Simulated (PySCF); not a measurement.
**From one method to the next for KSr**

Aim: see what other levels and later steps give for KSr.

Program: PySCF 2.14.0. Level of theory: method and basis as typed in the scripts. These are calculated values, not measurements.

8 further runs of the same task are left out: 1 for a known fault of the program, 7 that didn't finish.

### 1 The starting structure

KSr: 2 atoms, charge 0, spin multiplicity 2.

Bond lengths: K1–Sr2 3.655 Å.

### 2 The base run

File input.py:

```python
from pyscf import gto, dft

mol = gto.M(
    atom='K 0 0 0; Sr 0 0 3.655',
    basis='sbkjc',
    ecp={'K': 'sbkjc', 'Sr': 'sbkjc'},
    charge=0,
    spin=1,
    symmetry=True,
    verbose=3,
)
mf = dft.ROKS(mol, xc='wb97')
mf.kernel()
mf.mulliken_pop()
mf.dip_moment()
print('orbital energies (hartree):', mf.mo_energy[..., max(0, mol.nelec[1]-3):mol.nelec[0]+3].round(4))
```

Run with:

```console
> OMP_NUM_THREADS=1 python input.py
```

The log of the run:

```text
converged SCF energy = -0.71529564688707
 ** Mulliken pop  **
pop of  0 K 4s            1.16427
pop of  0 K 5s            0.08986
pop of  0 K 4px           0.00000
pop of  0 K 4py           0.00000
pop of  0 K 4pz           0.17512
pop of  0 K 5px           0.00000
pop of  0 K 5py           0.00000
pop of  0 K 5pz          -0.05352
pop of  1 Sr 5s           1.49064
pop of  1 Sr 6s          -0.01559
pop of  1 Sr 5px          0.00000
pop of  1 Sr 5py          0.00000
pop of  1 Sr 5pz          0.12219
pop of  1 Sr 6px          0.00000
pop of  1 Sr 6py          0.00000
pop of  1 Sr 6pz          0.02702
 ** Mulliken atomic charges  **
charge of    0K =     -0.37573
charge of    1Sr =      0.37573
Dipole moment(X, Y, Z, Debye):  0.00000,  0.00000, -1.75203
orbital energies (hartree): [-0.2169 -0.0714  0.0022  0.0022  0.0274]
```

It took 0.74 s on 1 thread of AMD EPYC 9R45, shared host; peak memory 0.15 GiB.

It gives: E(SCF) = -0.715296 Eh, μ = 1.75 D.

The bond length is a typed value, not an optimised one.

### 3 UKS

Edit 1 changes SCF type: ROKS → UKS.

File input.py:

```python
from pyscf import gto, dft

mol = gto.M(
    atom='K 0 0 0; Sr 0 0 3.655',
    basis='sbkjc',
    ecp={'K': 'sbkjc', 'Sr': 'sbkjc'},
    charge=0,
    spin=1,
    symmetry=True,
    verbose=3,
)
mf = dft.UKS(mol, xc='wb97')
mf.kernel()
mf.mulliken_pop()
mf.dip_moment()
print('orbital energies (hartree):', [e[max(0, n-3):n+3].round(4) for e, n in zip(mf.mo_energy, mol.nelec)])
```

Run with:

```console
> OMP_NUM_THREADS=1 python input.py
```

The log of the run:

```text
converged SCF energy = -0.715813818230742  <S^2> = 0.7583643  2S+1 = 2.0083469
 ** Mulliken pop       alpha | beta **
pop of  0 K 4s        0.91646 | 0.26085
pop of  0 K 5s        0.10037 | -0.01395
pop of  0 K 4px       0.00000 | 0.00000
pop of  0 K 4py       0.00000 | 0.00000
pop of  0 K 4pz       0.04883 | 0.12363
pop of  0 K 5px       0.00000 | 0.00000
pop of  0 K 5py       0.00000 | 0.00000
pop of  0 K 5pz      -0.03768 | -0.01852
pop of  1 Sr 5s        0.76859 | 0.71198
pop of  1 Sr 6s        0.03267 | -0.04970
pop of  1 Sr 5px       0.00000 | 0.00000
pop of  1 Sr 5py       0.00000 | 0.00000
pop of  1 Sr 5pz       0.11906 | 0.00924
pop of  1 Sr 6px       0.00000 | 0.00000
pop of  1 Sr 6py       0.00000 | 0.00000
pop of  1 Sr 6pz       0.05170 | -0.02354
In total             2.00000 | 1.00000
 ** Mulliken atomic charges   ( Nelec_alpha | Nelec_beta ) **
charge of  0K =     -0.37999  (     1.02798      0.35201 )
charge of  1Sr =      0.37999  (     0.97202      0.64799 )
Dipole moment(X, Y, Z, Debye):  0.00000,  0.00000, -1.67497
orbital energies (hartree): [array([-0.2253, -0.1353, -0.0016, -0.0016,  0.0058]), array([-0.2097, -0.0118,  0.005 ,  0.005 ])]
```

Run time: 0.71 s. Hardware: 1 thread of AMD EPYC 9R45, shared host.

This run: E(SCF) = -0.715814 Eh (-0.0141 eV from the base), ⟨S²⟩ = 0.758, μ = 1.67 D.

### 4 R2scan

Edit 2 changes functional: wb97 → r2scan.

Changes to input.py since step 2:

```diff
@@ -11,3 +11,3 @@
 )
-mf = dft.ROKS(mol, xc='wb97')
+mf = dft.ROKS(mol, xc='r2scan')
 mf.kernel()
```

Run with:

```console
> OMP_NUM_THREADS=1 python input.py
```

The log of the run:

```text
converged SCF energy = -0.733490162615847
 ** Mulliken pop  **
pop of  0 K 4s            1.17679
pop of  0 K 5s            0.08407
pop of  0 K 4px           0.00000
pop of  0 K 4py           0.00000
pop of  0 K 4pz           0.22057
pop of  0 K 5px           0.00000
pop of  0 K 5py           0.00000
pop of  0 K 5pz          -0.04991
pop of  1 Sr 5s           1.50382
pop of  1 Sr 6s          -0.12158
pop of  1 Sr 5px          0.00000
pop of  1 Sr 5py          0.00000
pop of  1 Sr 5pz          0.13339
pop of  1 Sr 6px          0.00000
pop of  1 Sr 6py          0.00000
pop of  1 Sr 6pz          0.05285
 ** Mulliken atomic charges  **
charge of    0K =     -0.43152
charge of    1Sr =      0.43152
Dipole moment(X, Y, Z, Debye):  0.00000,  0.00000, -1.99634
orbital energies (hartree): [-0.1463 -0.0704 -0.0457 -0.0457 -0.0076]
```

It took 0.86 s on 1 thread of AMD EPYC 9R45, shared host; peak memory 0.15 GiB.

This run: E(SCF) = -0.733490 Eh, μ = 2.00 D.

### 5 SCF alone

Edit 3 changes step after the SCF: analyze → none.

Changes to input.py since step 2:

```diff
@@ -13,3 +13,2 @@
 mf.kernel()
-mf.mulliken_pop()
 mf.dip_moment()
```

Run with:

```console
> OMP_NUM_THREADS=1 python input.py
```

The log of the run:

```text
converged SCF energy = -0.71529564688707
Dipole moment(X, Y, Z, Debye):  0.00000,  0.00000, -1.75203
orbital energies (hartree): [-0.2169 -0.0714  0.0022  0.0022  0.0274]
```

Wall time 0.7 s (1 thread of AMD EPYC 9R45, shared host).

Outcome: E(SCF) = -0.715296 Eh (no change), μ = 1.75 D.

### 6 Slater,

Edit 4 changes functional: wb97 → slater,.

Changes to input.py since step 2:

```diff
@@ -11,3 +11,3 @@
 )
-mf = dft.ROKS(mol, xc='wb97')
+mf = dft.ROKS(mol, xc='slater,')
 mf.kernel()
```

Run with:

```console
> OMP_NUM_THREADS=1 python input.py
```

The log of the run:

```text
converged SCF energy = -0.657690689555749
 ** Mulliken pop  **
pop of  0 K 4s            1.12120
pop of  0 K 5s            0.15843
pop of  0 K 4px           0.00000
pop of  0 K 4py           0.00000
pop of  0 K 4pz           0.24628
pop of  0 K 5px           0.00000
pop of  0 K 5py           0.00000
pop of  0 K 5pz          -0.00991
pop of  1 Sr 5s           1.50649
pop of  1 Sr 6s          -0.16230
pop of  1 Sr 5px          0.00000
pop of  1 Sr 5py          0.00000
pop of  1 Sr 5pz          0.09777
pop of  1 Sr 6px          0.00000
pop of  1 Sr 6py          0.00000
pop of  1 Sr 6pz          0.04205
 ** Mulliken atomic charges  **
charge of    0K =     -0.51600
charge of    1Sr =      0.51600
Dipole moment(X, Y, Z, Debye):  0.00000,  0.00000, -0.48977
orbital energies (hartree): [-0.1153 -0.0455 -0.0338 -0.0338 -0.0118]
```

Wall time 0.43 s (1 thread of AMD EPYC 9R45, shared host).

The functional (slater,) was meant as a poor choice, so the numbers below may not describe KSr as the base run means it. This run: E(SCF) = -0.657691 Eh, μ = 0.49 D.

### 7 B3lyp5

Edit 5 changes functional: wb97 → b3lyp5.

Changes to input.py since step 2:

```diff
@@ -11,3 +11,3 @@
 )
-mf = dft.ROKS(mol, xc='wb97')
+mf = dft.ROKS(mol, xc='b3lyp5')
 mf.kernel()
```

Run with:

```console
> OMP_NUM_THREADS=1 python input.py
```

The log of the run:

```text
converged SCF energy = -0.728915216719815
 ** Mulliken pop  **
pop of  0 K 4s            1.17617
pop of  0 K 5s            0.09970
pop of  0 K 4px           0.00000
pop of  0 K 4py           0.00000
pop of  0 K 4pz           0.22067
pop of  0 K 5px           0.00000
pop of  0 K 5py           0.00000
pop of  0 K 5pz          -0.04889
pop of  1 Sr 5s           1.52106
pop of  1 Sr 6s          -0.12974
pop of  1 Sr 5px          0.00000
pop of  1 Sr 5py          0.00000
pop of  1 Sr 5pz          0.12990
pop of  1 Sr 6px          0.00000
pop of  1 Sr 6py          0.00000
pop of  1 Sr 6pz          0.03112
 ** Mulliken atomic charges  **
charge of    0K =     -0.44766
charge of    1Sr =      0.44766
Dipole moment(X, Y, Z, Debye):  0.00000,  0.00000, -1.61955
orbital energies (hartree): [-0.1555 -0.0727 -0.04   -0.04   -0.024 ]
```

Run time: 0.57 s. Hardware: 1 thread of AMD EPYC 9R45, shared host.

This run: E(SCF) = -0.728915 Eh, μ = 1.62 D.

### 8 All runs together

| run | E(SCF) (hartree) | from base (eV) | SCF dipole (D) |
| --- | --- | --- | --- |
| base | -0.715296 | 0 | 1.75 |
| UKS | -0.715814 | -0.0141 | 1.67 |
| r2scan | -0.733490 | not comparable | 2.00 |
| SCF alone | -0.715296 | 0.0000 | 1.75 |
| slater, (poor choice) | -0.657691 | not comparable | 0.49 |
| b3lyp5 | -0.728915 | not comparable | 1.62 |

Wall time on 1 thread of AMD EPYC 9R45, shared host, start-up included: base 0.74 s; UKS 0.71 s; r2scan 0.86 s; SCF alone 0.7 s; slater, (poor choice) 0.43 s; b3lyp5 0.57 s.

A lower total energy from another functional means nothing by itself. Rows marked «poor choice» come from settings spoiled on purpose.
